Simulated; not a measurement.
Crystal: GdO.

```xyz
2
Lattice="3.1133 0.0000 0.0000 -1.5566 2.6962 0.0000 0.0000 0.0000 3.0384" Properties=species:S:1:pos:R:3 pbc="T T T"
Gd    0.0000    0.0000    0.0000
O     1.5566    0.8987    1.5192
```

The cell comes from a database or a generator and needn't be the stable form of this composition.

| Property | Result |
| --- | --- |
| Program | unnamed code |
| Task | relaxation of cell and atoms |
| Functional | HSEsol |
| Potentials or basis | built-in PAW |
| Cutoff | 420 eV (not typed: the program's choice for these potentials) |
| k mesh | 5 × 5 × 5 |
| Occupations | fermi-dirac, width 0.05 eV |
| Spin | collinear spin, ferromagnetic start |
| Starting moments | [7.0, 0.0] μB |

At the start: volume 12.75 Å³/atom.

Task: How do energy, volume and symmetry change on relaxing?

Result: It ends after 8 steps and the volume is 14.83 Å³/atom (+16.3 %); space group P-6m2 (No. 187, to 0.05 Å); moment 7.98 μB per cell.

The path:
```tsv
step	energy change (eV)	largest force (eV/Å)	volume (Å³)
1	0.0000	0.0000	25.50
2	-0.2781	0.0000	28.91
3	-0.2787	0.0000	29.45
4	-0.2832	0.0000	29.41
5	-0.3050	0.0000	29.41
6	-0.3054	0.0000	29.65
7	-0.3054	0.0000	29.66
8	-0.3060	0.0000	29.66
```

Final structure:
```xyz
2
Lattice="3.2853 0.0000 0.0000 -1.6427 2.8452 0.0000 0.0000 0.0000 3.1734" Properties=species:S:1:pos:R:3 pbc="T T T"
Gd    0.0000    0.0000    0.0000
O     1.6427    0.9484    1.5867
```

Caveat: the k mesh is coarse (spacing up to 0.47 Å⁻¹), so the values aren't converged, least of all with exact exchange; the magnetic or orbital state may not be the lowest; the volume moved by over 15 %; the plane-wave basis is chosen anew once the cell has moved, so the energies of steps on either side of that aren't comparable; the pressure holds a Pulay correction of +0.3 GPa for the finite cutoff; a cell with one magnetic atom can't hold antiferromagnetic order, which such compounds often take; the PAW data sets come from PBE, with cores solved anew for the run's functional, which leaves a small shift of forces and pressure.

Timing: the HSEsol cell relaxation behind this (2 atoms in its input) needed 1.9 min of wall time on one NVIDIA H100 GPU, with 2 threads of AMD EPYC 7R13 (Zen 3). The host was shared, and the program was a development build.
